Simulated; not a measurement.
# Ta2Co3Ge: from a guess to a relaxed structure, part 2 of 4

The task: take a trial cell of Ta2Co3Ge to zero force and stress.

DFT PBE, scalar-relativistic, plane waves, PAW.

**3. Rough relaxation on the coarse mesh**

input.yaml reads:

```yaml
crystal:
  lattice:
    - [4.94950579, 0.0, 0.0]
    - [-2.4747529, 4.28639775, 0.0]
    - [0.0, 0.0, 4.28834324]
  atoms:
    - { symbol: Ta, position: [0.66666667, 0.33333333, 0.5] }
    - { symbol: Ta, position: [0.33333333, 0.66666667, 0.5] }
    - { symbol: Co, position: [0.48097005, 0.51902995, 0.0], spin: 3.0 }
    - { symbol: Co, position: [0.48097005, 0.96194009, 0.0], spin: -3.0 }
    - { symbol: Co, position: [0.03805991, 0.51902995, 0.0], spin: 3.0 }
    - { symbol: Ge, position: [0.0, 0.0, 0.0] }
basis:
  ecutwfc: 420
kpoints:
  mp_grid: { grid: [6, 6, 4] }
hamiltonian:
  xc: pbe
scf:
  occupations: { method: gaussian, width: 0.1 }
  lower_state_search: "off"
output:
  forces: true
  stress: true
  eigenvalues: true
  populations: true
magnetization:
  spin_polarized: true
relax:
  adjacent_minimum: "off"
  f_tol: 0.04
  max_steps: 70
  cell: { stress_tol: 0.4 }
```

On the command line:

```console
$ dft run input.yaml --threads 4 --pin off --max-ram 8192MiB --backend cpu --events-out ev --progress --plain --runs-dir out
```

What it wrote:

```text
Warning: RAYON_NUM_THREADS=4 ignored (pool sized by the plan → 4); use --threads N
Engine: dft, aarch64-unknown-linux-gnu
Pseudopotentials: kind: paw
Pseudopotential: Ta, paw, valence charge 13, recommended cutoff 420 eV (normal), Ta.paw
Pseudopotential: Co, paw, valence charge 17, recommended cutoff 420 eV (normal), Co.paw
Pseudopotential: Ge, paw, valence charge 14, recommended cutoff 420 eV (normal), Ge.paw
Functional definition: PBE
  parameter kappa = 0.804
  parameter beta = 0.06672455060314922
  exchange = pbe_x(kappa = kappa, mu = beta*pi^2/3)
  correlation = pbe_c(beta = beta)
Crystal: 6 atoms, lattice volume = 90.980 Å³
Basis set: ecut = 420 eV, 1737 PW (Γ), exchange–correlation on 72×72×60 points (8 copies of the dense FFT grid, shifted against one another)
Bands: 60, of which v1, the nominal top of the filled ones, is band 46 counted from 1 (45 counted from 0)
Symmetry: 4 space group operations
Space group: Amm2 (ITA 38), of the structure as read, at distance tolerance 4.5e-5 Å
Magnetic group: BNS 38.187 (UNI 285), of the structure as read, at distance tolerance 4.5e-5 Å
k-points: 39 of 144 (time reversal used)
Non-local potential: Ta, projectors of the file, l = 0: 3, l = 1: 2, l = 2: 2, l = 3: 1
Non-local potential: Co, projectors of the file, l = 0: 3, l = 1: 2, l = 2: 3, l = 3: 1
Non-local potential: Ge, projectors of the file, l = 0: 2, l = 1: 2, l = 2: 3, l = 3: 1
PAW form: soft (Blöchl's): semilocal exchange-correlation on the pseudo side does not see the compensation charge
PAW one-centre angular grid: Ta, 590 points (default); XC on 64 Gauss nodes
PAW one-centre angular grid: Co, 590 points (default); XC on 64 Gauss nodes
PAW one-centre angular grid: Ge, 590 points (default); XC on 64 Gauss nodes
Initial density: superposition of atomic densities (chi_scale 0.1, normalization cell)
Starting moments: Σ|m| = 9 μB on 3 of 6 sites
Initial wavefunctions: pseudopotential atomic-orbital guess
Functional: x = pbe(κ = 0.804, μ = 0.2195149727645171), c = pbe(β = 0.06672455060314922)
SCF iter   1: F=—  HF=-39538.107303 eV  |F-HF|=—  |Δ(HF+E_count)|=         —  Δρ=2.08e-1 (↑1.55e-1 ↓2.08e-1)  dr2=4.32e1  dr2_m=2.16e1  M=0.790 μB ∫|m|=3.091 μB  β_m=0.30  ethr=3.10e-3  ⟨swp⟩=6.1  Hψ=16830  notcnv=0  defer=23
preconditioner: auto → Kerker (q_TF=auto, 2.728 Å⁻¹)  [metal: Δε(μ)=0.011 eV  Ē_g=11.102 eV  σ=0.100 eV  W_gap=0.06  n_scr=26 (ndim 8)  ℏωp=27.8 eV  f_vac=0.000  D(μ)=6.38/eV (n_scr^D=70)]
spin=Collinear: Kerker preconditioning applied to the charge; magnetization (m = ρ↑ − ρ↓) channel mixes plain (no charge-response kernel on spin).
SCF iter   2: F=—  HF=-39536.582121 eV  |F-HF|=—  |Δ(HF+E_count)|=    1.53e0  Δρ=1.44e-1 (↑1.44e-1 ↓1.03e-1)  dr2=1.70e1  dr2_m=6.80e0  M=1.677 μB ∫|m|=5.792 μB  β_m=0.30  ethr=3.10e-3  ⟨swp⟩=3.0  Hψ=10106  notcnv=0  defer=495
SCF iter   3: F=—  HF=-39535.094481 eV  |F-HF|=—  |Δ(HF+E_count)|=    1.49e0  Δρ=1.30e-1 (↑1.14e-1 ↓1.30e-1)  dr2=5.05e0  dr2_m=1.21e1  M=1.135 μB ∫|m|=4.681 μB  β_m=0.30  ethr=3.10e-3  ⟨swp⟩=2.2  Hψ=7143  notcnv=0  defer=541
SCF iter   4: F=—  HF=-39534.395321 eV  |F-HF|=—  |Δ(HF+E_count)|=   6.99e-1  Δρ=1.38e-1 (↑1.38e-1 ↓6.67e-2)  dr2=4.54e0  dr2_m=8.62e0  M=1.845 μB ∫|m|=5.445 μB  β_m=0.30  ethr=3.10e-3  ⟨swp⟩=2.5  Hψ=7686  notcnv=0  defer=558
SCF iter   5: F=—  HF=-39534.189475 eV  |F-HF|=—  |Δ(HF+E_count)|=   2.06e-1  Δρ=9.82e-2 (↑9.82e-2 ↓9.55e-2)  dr2=6.75e-1  dr2_m=7.75e0  M=1.622 μB ∫|m|=5.578 μB  β_m=0.30  ethr=3.10e-3  ⟨swp⟩=2.1  Hψ=5732  notcnv=0  defer=520
SCF iter   6: F=—  HF=-39534.681624 eV  |F-HF|=—  |Δ(HF+E_count)|=   4.92e-1  Δρ=9.64e-2 (↑8.41e-2 ↓9.64e-2)  dr2=5.72e-1  dr2_m=6.76e0  M=1.277 μB ∫|m|=4.846 μB  β_m=0.30  ethr=7.42e-4  ⟨swp⟩=2.6  Hψ=6765  notcnv=0  defer=519
SCF iter   7: F=—  HF=-39535.046889 eV  |F-HF|=—  |Δ(HF+E_count)|=   3.65e-1  Δρ=7.87e-2 (↑6.94e-2 ↓7.87e-2)  dr2=3.11e-1  dr2_m=4.53e0  M=1.179 μB ∫|m|=4.486 μB  β_m=0.30  ethr=6.28e-4  ⟨swp⟩=2.1  Hψ=5619  notcnv=0  defer=502
Mixer restart at iter 7: flushing history
spin-set hold released at iteration 7 (the charge has settled, or the pull on large starting moments outlasts its swing): the magnetisation degrees of freedom join the quasi-Newton model from the next iteration; the mixer history was flushed
SCF iter   8: F=—  HF=-39535.316917 eV  |F-HF|=—  |Δ(HF+E_count)|=   2.70e-1  Δρ=6.31e-2 (↑6.31e-2 ↓5.48e-2)  dr2=7.68e-2  dr2_m=2.89e0  M=1.171 μB ∫|m|=4.259 μB  β_m=0.65  ethr=3.42e-4  ⟨swp⟩=2.0  Hψ=6131  notcnv=0  defer=500
SCF iter   9: F=—  HF=-39538.490880 eV  |F-HF|=—  |Δ(HF+E_count)|=    3.17e0  Δρ=1.74e-1 (↑6.04e-2 ↓1.74e-1)  dr2=4.04e1  dr2_m=2.90e0  M=0.228 μB ∫|m|=2.057 μB  β_m=0.25  ethr=8.44e-5  ⟨swp⟩=3.4  Hψ=10949  notcnv=0  defer=494  recentre
SCF iter  10: F=—  HF=-39535.884052 eV  |F-HF|=—  |Δ(HF+E_count)|=    2.61e0  Δρ=4.48e-2 (↑4.48e-2 ↓2.54e-2)  dr2=4.75e-1  dr2_m=9.78e-1  M=0.773 μB ∫|m|=2.889 μB  β_m=0.28  ethr=8.44e-5  ⟨swp⟩=3.7  Hψ=11547  notcnv=0  defer=514
SCF iter  11: F=—  HF=-39536.084374 eV  |F-HF|=—  |Δ(HF+E_count)|=   2.00e-1  Δρ=1.69e-2 (↑1.23e-2 ↓1.69e-2)  dr2=1.19e-1  dr2_m=1.46e-1  M=0.413 μB ∫|m|=1.623 μB  β_m=0.64  ethr=8.44e-5  ⟨swp⟩=2.0  Hψ=7985  notcnv=0  defer=516
SCF iter  12: F=—  HF=-39536.136416 eV  |F-HF|=—  |Δ(HF+E_count)|=   5.20e-2  Δρ=7.34e-3 (↑5.71e-3 ↓7.34e-3)  dr2=3.21e-2  dr2_m=2.73e-2  M=0.250 μB ∫|m|=0.909 μB  β_m=0.82  ethr=8.44e-5  ⟨swp⟩=2.1  Hψ=6797  notcnv=0  defer=508
SCF iter  13: F=—  HF=-39536.169408 eV  |F-HF|=—  |Δ(HF+E_count)|=   3.30e-2  Δρ=6.41e-3 (↑6.41e-3 ↓4.44e-3)  dr2=8.50e-2  dr2_m=3.42e-3  M=0.146 μB ∫|m|=0.409 μB  β_m=0.91  ethr=3.53e-5  ⟨swp⟩=2.0  Hψ=6259  notcnv=0  defer=508
SCF iter  14: F=—  HF=-39536.170209 eV  |F-HF|=—  |Δ(HF+E_count)|=   8.02e-4  Δρ=8.99e-4 (↑8.99e-4 ↓6.72e-4)  dr2=1.11e-3  dr2_m=2.75e-4  M=0.047 μB ∫|m|=0.093 μB  β_m=0.96  ethr=3.53e-5  ⟨swp⟩=2.0  Hψ=5979  notcnv=0  defer=508
SCF iter  15: F=—  HF=-39536.171349 eV  |F-HF|=—  |Δ(HF+E_count)|=   1.14e-3  Δρ=2.45e-3 (↑2.13e-3 ↓2.45e-3)  dr2=1.55e-2  dr2_m=7.54e-5  M=0.028 μB ∫|m|=0.051 μB  β_m=0.96  ethr=1.23e-6  ⟨swp⟩=2.0  Hψ=7929  notcnv=0  defer=509
SCF iter  16: F=—  HF=-39536.170532 eV  |F-HF|=—  |Δ(HF+E_count)|=   8.17e-4  Δρ=7.59e-4 (↑2.67e-4 ↓7.59e-4)  dr2=2.84e-4  dr2_m=1.76e-4  M=0.034 μB ∫|m|=0.070 μB  β_m=0.89  ethr=1.23e-6  ⟨swp⟩=2.0  Hψ=6163  notcnv=0  defer=509
SCF iter  17: F=—  HF=-39536.170731 eV  |F-HF|=—  |Δ(HF+E_count)|=   1.98e-4  Δρ=8.44e-4 (↑8.44e-4 ↓6.51e-4)  dr2=1.83e-3  dr2_m=1.24e-5  M=0.016 μB ∫|m|=0.020 μB  β_m=0.74  ethr=3.12e-7  ⟨swp⟩=2.0  Hψ=6900  notcnv=0  defer=506  recentre
SCF iter  18: F=—  HF=-39536.170633 eV  |F-HF|=—  |Δ(HF+E_count)|=   9.78e-5  Δρ=2.81e-4 (↑2.81e-4 ↓2.46e-4)  dr2=9.43e-5  dr2_m=3.78e-5  M=0.019 μB ∫|m|=0.034 μB  β_m=0.81  ethr=3.12e-7  ⟨swp⟩=2.0  Hψ=5761  notcnv=0  defer=506
SCF iter  19: F=—  HF=-39536.170655 eV  |F-HF|=—  |Δ(HF+E_count)|=   2.21e-5  Δρ=2.32e-4 (↑2.18e-4 ↓2.32e-4)  dr2=1.52e-4  dr2_m=1.95e-6  M=0.008 μB ∫|m|=0.009 μB  β_m=0.76  ethr=1.04e-7  ⟨swp⟩=2.0  Hψ=6324  notcnv=0  defer=506
SCF iter  20: F=—  HF=-39536.170650 eV  |F-HF|=—  |Δ(HF+E_count)|=   4.72e-6  Δρ=8.14e-5 (↑8.14e-5 ↓7.92e-5)  dr2=2.15e-5  dr2_m=3.88e-7  M=0.004 μB ∫|m|=0.004 μB  β_m=0.80  ethr=1.04e-7  ⟨swp⟩=1.5  Hψ=4491  notcnv=0  defer=506
SCF iter  21: F=—  HF=-39536.170650 eV  |F-HF|=—  |Δ(HF+E_count)|=   6.34e-7  Δρ=5.64e-5 (↑4.66e-5 ↓5.64e-5)  dr2=7.81e-6  dr2_m=1.93e-7  M=0.003 μB ∫|m|=0.003 μB  β_m=0.90  ethr=2.36e-8  ⟨swp⟩=1.8  Hψ=4837  notcnv=0  defer=506
SCF iter  22: F=—  HF=-39536.170650 eV  |F-HF|=—  |Δ(HF+E_count)|=   1.13e-8  Δρ=2.70e-5 (↑2.70e-5 ↓2.22e-5)  dr2=1.79e-6  dr2_m=9.72e-8  M=0.002 μB ∫|m|=0.002 μB  β_m=0.94  ethr=8.58e-9  ⟨swp⟩=1.2  Hψ=4204  notcnv=0  defer=506
SCF iter  23: F=—  HF=-39536.170650 eV  |F-HF|=—  |Δ(HF+E_count)|=   4.95e-8  Δρ=1.86e-5 (↑1.86e-5 ↓1.62e-5)  dr2=8.43e-7  dr2_m=3.06e-8  M=0.000 μB ∫|m|=0.001 μB  β_m=0.97  ethr=1.96e-9  ⟨swp⟩=2.1  Hψ=5430  notcnv=0  defer=506
iter 24 did not close the SCF: its close was put off for a magnetic moment that had not settled (scf_convergence_deferred on its scf_iter line)
SCF iter  24: F=-39536.170650 eV  HF=-39536.170650 eV  |F-HF|=9.14e-8  |Δ(HF+E_count)|=   2.97e-8  Δρ=7.19e-6 (↑4.41e-6 ↓7.19e-6)  dr2=9.98e-8  dr2_m=8.95e-9  M=0.000 μB ∫|m|=0.000 μB  β_m=0.98  ethr=1.10e-10  ⟨swp⟩=10.3  Hψ=18713  notcnv=0
SCF iter  25: F=—  HF=-39536.170650 eV  |F-HF|=—  |Δ(HF+E_count)|=   4.88e-9  Δρ=8.16e-6 (↑7.67e-6 ↓8.16e-6)  dr2=1.81e-7  dr2_m=1.07e-9  M=0.000 μB ∫|m|=0.000 μB  β_m=0.82  ethr=1.10e-10  ⟨swp⟩=2.0  Hψ=5315  notcnv=0
iter 26 did not close the SCF: its close was put off for a magnetic moment that had not settled (scf_convergence_deferred on its scf_iter line)
SCF iter  26: F=-39536.170650 eV  HF=-39536.170650 eV  |F-HF|=5.02e-8  |Δ(HF+E_count)|=   5.76e-9  Δρ=4.68e-6 (↑3.80e-6 ↓4.68e-6)  dr2=5.35e-8  dr2_m=3.49e-10  M=-0.000 μB ∫|m|=0.000 μB  β_m=0.88  ethr=1.10e-10  ⟨swp⟩=2.0  Hψ=12541  notcnv=0
SCF iter  27: F=-39536.170650 eV  HF=-39536.170650 eV  |F-HF|=3.05e-9  |Δ(HF+E_count)|=   1.51e-9  Δρ=1.16e-6 (↑1.16e-6 ↓6.96e-7)  dr2=2.51e-9  dr2_m=6.16e-11  M=0.000 μB ∫|m|=0.000 μB  ethr=5.88e-11  ⟨swp⟩=2.0  Hψ=12615  notcnv=0
WARN: the starting moments were not kept: the SCF closed with an absolute magnetisation of 3.3e-5 μB, where they sum to 9 μB in size (3 sites). That is at most 0.1 of that sum. Measured as dr2_m measures the in/out step, that magnetisation stands 3.1e-10 eV from none, at or under the dr2_threshold of 1.0e-7 eV: it is no larger than a step whose dr2_m would equal this threshold. The system may hold no moment; this SCF shows only that its start led to no more than that. To try another start: raise the starting moments (crystal.atoms[].spin, magnetization.per_species, magnetization.initial_magnetization, or on a non-collinear deck that types none of these the spinor_matrix: blocks that start its atoms; where the total moment is fixed, keep their sum and leave initial_magnetization as it is; typed ones take the place of any that the run laid by itself, positive ones on a crystal's lanthanoids without a Hubbard term where scf.initial_density.shell_occupations: [] is typed) or, if the notice of its spin-set hold's release reads "site moments contracting" or "site moments show no strong build", lengthen the hold (scf.mixing.spin_hold: { on: { confirm: 4 } }). Each may lead to a state that holds a moment. A second SCF, from the converged charge density, with the starting moments and any scf.initial_density.shell_occupations laid on it anew, would have followed, and was not run: the deck does not ask for one (magnetization.retry_lost_moments is false, the default). To let it run, set magnetization.retry_lost_moments: true and run the deck again, where that key's refused combinations let it; where memory then withholds it, that run's warning says so.
SCF 1 converged in 27 iterations: F = -39536.170650 eV  dr2 = 2.51e-9
relax step   1: F+E_penalty+E_count = -39536.17064965 eV  Δ(F+E_penalty+E_count) = +0.000e0 eV  max|allowed force component| = 4.663e0 eV/Å  Δτ_max = 0.0000 Å  P = +7.300 GPa  Ω = 90.980 Å³  (27 SCF iters, dr2 threshold 1.00e-7 eV, accepted)
[... from here on, the SCF cycles and remarks between the steps are left out ...]
relax step   2: F+E_penalty+E_count = -39536.93511970 eV  Δ(F+E_penalty+E_count) = -7.645e-1 eV  max|allowed force component| = 2.329e0 eV/Å  Δτ_max = 0.0789 Å  P = +3.949 GPa  Ω = 90.531 Å³  energy of the carried Pulay correction = +2.568e-4 eV  (15 SCF iters, dr2 threshold 6.00e-7 eV, accepted)
relax step   3: F+E_penalty+E_count = -39537.26952105 eV  Δ(F+E_penalty+E_count) = -3.344e-1 eV  max|allowed force component| = 3.561e-1 eV/Å  Δτ_max = 0.0713 Å  P = +2.033 GPa  Ω = 90.810 Å³  energy of the carried Pulay correction = +9.680e-5 eV  (15 SCF iters, dr2 threshold 6.00e-7 eV, accepted)
relax step   4: F+E_penalty+E_count = -39537.30821807 eV  Δ(F+E_penalty+E_count) = -3.870e-2 eV  max|allowed force component| = 5.563e-3 eV/Å  Δτ_max = 0.0132 Å  P = -0.628 GPa  Ω = 92.281 Å³  energy of the carried Pulay correction = -7.385e-4 eV  (15 SCF iters, dr2 threshold 6.00e-7 eV, accepted)
relax step   5: F+E_penalty+E_count = -39537.30936451 eV  Δ(F+E_penalty+E_count) = -1.146e-3 eV  max|allowed force component| = 4.766e-2 eV/Å  Δτ_max = 0.0016 Å  P = +0.246 GPa  Ω = 91.856 Å³  energy of the carried Pulay correction = -4.983e-4 eV  (14 SCF iters, dr2 threshold 6.00e-7 eV, accepted)
relax step   6: F+E_penalty+E_count = -39537.30952203 eV  Δ(F+E_penalty+E_count) = -1.575e-4 eV  max|allowed force component| = 4.488e-4 eV/Å  Δτ_max = 0.0018 Å  P = +0.011 GPa  Ω = 91.977 Å³  energy of the carried Pulay correction = -5.670e-4 eV  (12 SCF iters, dr2 threshold 1.42e-7 eV, accepted)
relax step   7: F+E_penalty+E_count = -39537.31020022 eV  Δ(F+E_penalty+E_count) = -6.782e-4 eV  max|allowed force component| = 4.462e-4 eV/Å  Δτ_max = 0.0000 Å  P = +0.021 GPa  Ω = 91.977 Å³  stress off target by 3.47e-2 GPa  SCF on the basis re-selected at this cell (its energy is not comparable with the rows above)  (8 SCF iters)
basis re-selected at this cell: Δ(F+E_penalty+E_count) = -6.782e-4 eV, ΔP = +0.009 GPa vs the last step (what re-selecting the basis moved, of the pressure what is left beyond the Pulay correction that the steps carried, after the strain that the cell walked since its last selection, with what the two solves' SCF thresholds leave and, on support functions, any second-order correction that the steps lacked; it is no measure of the basis error at this ecutwfc). This SCF's stress stands 3.47e-2 GPa from its target on what of the cell is left free (relax.cell.stress_tol is 4.00e-1 GPa) and its largest allowed force component is 4.46e-4 eV/Å (relax.f_tol is 4.00e-2 eV/Å): within both
SCF converged after 8 iterations
Magnetization: 0.0000 μB (45.5000 up, 45.5000 down)
Absolute magnetization: 0.0000 μB (∫|ρ↑−ρ↓|, with the PAW one-centre terms)
Spin contamination: 0.0000 ħ² per cell (⟨S²⟩ above its minimum at these occupations)
Per-site moments (μB) at R_I (Å): [(-5.402821552247658e-8, 1.058908467785518), (-5.218456608916508e-8, 1.0589163572277773), (-2.8263737398679334e-6, 1.0316423525734182), (7.296440697835754e-6, 1.031642572860324), (-2.8263737397281556e-6, 1.0316423525734182), (1.5194603758877656e-8, 1.0316544421522735)]
Free energy (F): -39537.310200 eV
Harris-Foulkes:  -39537.310200 eV  (|F-HF|=4.07e-10)
Internal energy: -39537.279971 eV  (E = F + TS)
E sigma→0 (E₀):  -39537.295085 eV
Entropy (-TS):   -0.030230 eV (-5.038 meV/atom)
Fermi energy:    16.155837 eV
--- Per-component energies (eV) ---
  E_band       = -1186.193156
  E_kinetic    = 2213.704604
  E_local      = -14575.470611  (includes V_loc(G=0)·N_el)
  E_nonlocal   = 1806.626809
  E_hartree    = 6233.514872
  E_xc         = -991.043571
  E_vxc        = -1090.476095  (∫ρ·V_xc dr)
  E_paw        = -23359.306820  (= ΣΔE_a)
  E_vpaw       = -2007.608767  (= ΣTr[D̂ρ^β])
  E_aug_tail   = 0.000912  (compensation charges beyond the density's cutoff)
  E_ewald      = -10865.306166
  E_smearing   = -0.030230  (= −TS)
  E_closure    = -0.000000  (closes the sum)
  Σ components = -39537.310200   (vs F -39537.310200, Δ=0.00e0)
--- Forces (eV/Å), atoms counted from 1 ---
  atom   1  Ta    -0.00000000     0.00005244     0.00000000
  atom   2  Ta     0.00000000    -0.00005184     0.00000000
  atom   3  Co    -0.00038615     0.00022271     0.00000000
  atom   4  Co     0.00000000    -0.00044619     0.00000000
  atom   5  Co     0.00038615     0.00022271     0.00000000
  atom   6  Ge    -0.00000000     0.00000018     0.00000000
  max |Σ_I F_I| component: 2.11e-8 eV/Å
--- Stress (GPa, compression-positive) ---
        0.034575      -0.000000      -0.000000
       -0.000000       0.034724       0.000000
       -0.000000       0.000000      -0.006886
  P = ⅓ Tr σ = 0.0208 GPa (0.208 kbar)
--- Band table (eV; the first three rows and the last of 78) ---
  k-point 0 ↑: bands = ["-78.7508", "-78.7245", "-78.7245", "-51.4671", "-51.4008", "-42.1356", "-42.1197", "-42.1079", "-42.1079", "-42.0344", "-42.0344", "-41.9233", "-41.8961", "-41.8961", "-18.2053", "-18.2053", "-18.0869", "-17.9861", "-17.7122", "-17.7122", "-8.7194", "-8.6617", "-8.6617", "-8.5684", "-8.5684", "5.7386", "10.5227", "11.9569", "13.1823", "13.1823", "13.2221", "13.2221", "13.2320", "13.2320", "13.5312", "13.7535", "13.7535", "13.9010", "15.2587", "15.2587", "15.3391", "15.3391", "15.3627", "15.3992", "15.3992", "15.4408", "15.9929", "16.5800", "17.0258", "17.7293", "17.7293", "18.4096", "18.4096", "20.0567", "20.0567", "21.1752", "21.1752", "22.1226", "23.2247", "23.4447"]
[... 3 lines left out ...]
--- Relaxed structure (6 steps of the walk, 6 accepted, 1 SCFs on fresh bases) ---
  F+E_penalty+E_count = -39537.31020022 eV   max|allowed force component| = 4.462e-4 eV/Å   (the final SCF, on the basis selected at the relaxed cell)
  cell:  # Å, volume = 91.9774 Å³
    - [5.001960931533038, 2.917345243277209e-9, 0.0]
    - [-2.5009804682930152, 4.331826376979509, 0.0]
    - [0.0, 0.0, 4.244920716717837]
  atoms:
    - { symbol: Ta, position: [0.666666347159006, 0.3333326943180119, 0.49999999999999994] }
    - { symbol: Ta, position: [0.33333363497436397, 0.6666672699487279, 0.49999999999999994] }
    - { symbol: Co, position: [0.5000019586373446, 0.4999980579700728, 0.0] }
    - { symbol: Co, position: [0.5000019534255196, 1.0000039068510391, 0.0] }
    - { symbol: Co, position: [-3.900667271933278e-6, 0.4999980579700727, 0.0] }
    - { symbol: Ge, position: [1.47103770306037e-9, 2.942075368837202e-9, 0.0] }
--- Löwdin populations: 6 sites ---
  site symbol       q [e]    m [muB]
     0     Ta     12.8755    -0.0000
     1     Ta     12.8755    -0.0000
     2     Co     16.7160    -0.0000
     3     Co     16.7160     0.0000
     4     Co     16.7160    -0.0000
     5     Ge     14.3278     0.0000
  spilling = 0.008496 (of n_electrons = 91.000000)
```

It took 2.5 min on 4 threads of Arm Neoverse V2, shared host; peak memory 0.63 GiB.

Step by step:

| step | E - E(step 1) (eV/cell) | largest force component (eV/Å) | pressure (GPa) | volume (Å³) |
| --- | --- | --- | --- | --- |
| 1 | 0.0000 | 4.6627 | 7.30 | 90.98 |
| 2 | -0.7645 | 2.3289 | 3.95 | 90.53 |
| 3 | -1.0989 | 0.3561 | 2.03 | 90.81 |
| 4 | -1.1376 | 0.0056 | -0.63 | 92.28 |
| 5 | -1.1387 | 0.0477 | 0.25 | 91.86 |
| 6 | -1.1389 | 0.0004 | 0.01 | 91.98 |
| 7 | -1.1395 | 0.0004 | 0.02 | 91.98 |

Step 1 is the start. Step 7 repeats the geometry before it on a plane-wave basis chosen anew for that cell, so its energy need not be comparable with the rows above.

|  | before | after | change |
| --- | --- | --- | --- |
| a (Å) | 4.950 | 5.002 | +1.1 % |
| b (Å) | 4.950 | 5.002 | +1.1 % |
| c (Å) | 4.288 | 4.245 | -1.0 % |
| volume (Å³/atom) | 15.16 | 15.33 | +1.1 % |
| shortest distance (Å) | 2.192 | 2.501 | +14.1 % |
| space group (0.01 Å) | P-6m2 | P6/mmm | changed |

Site by site:

```
atom  Löwdin electrons
 Ta1             12.88
 Ta2             12.88
 Co3             16.72
 Co4             16.72
 Co5             16.72
 Ge6             14.33
```

The Löwdin counts miss 0.77 of the 91 electrons, which the atomic orbitals do not span, so they are no charges.

(Part 2 of 4 ends here.)
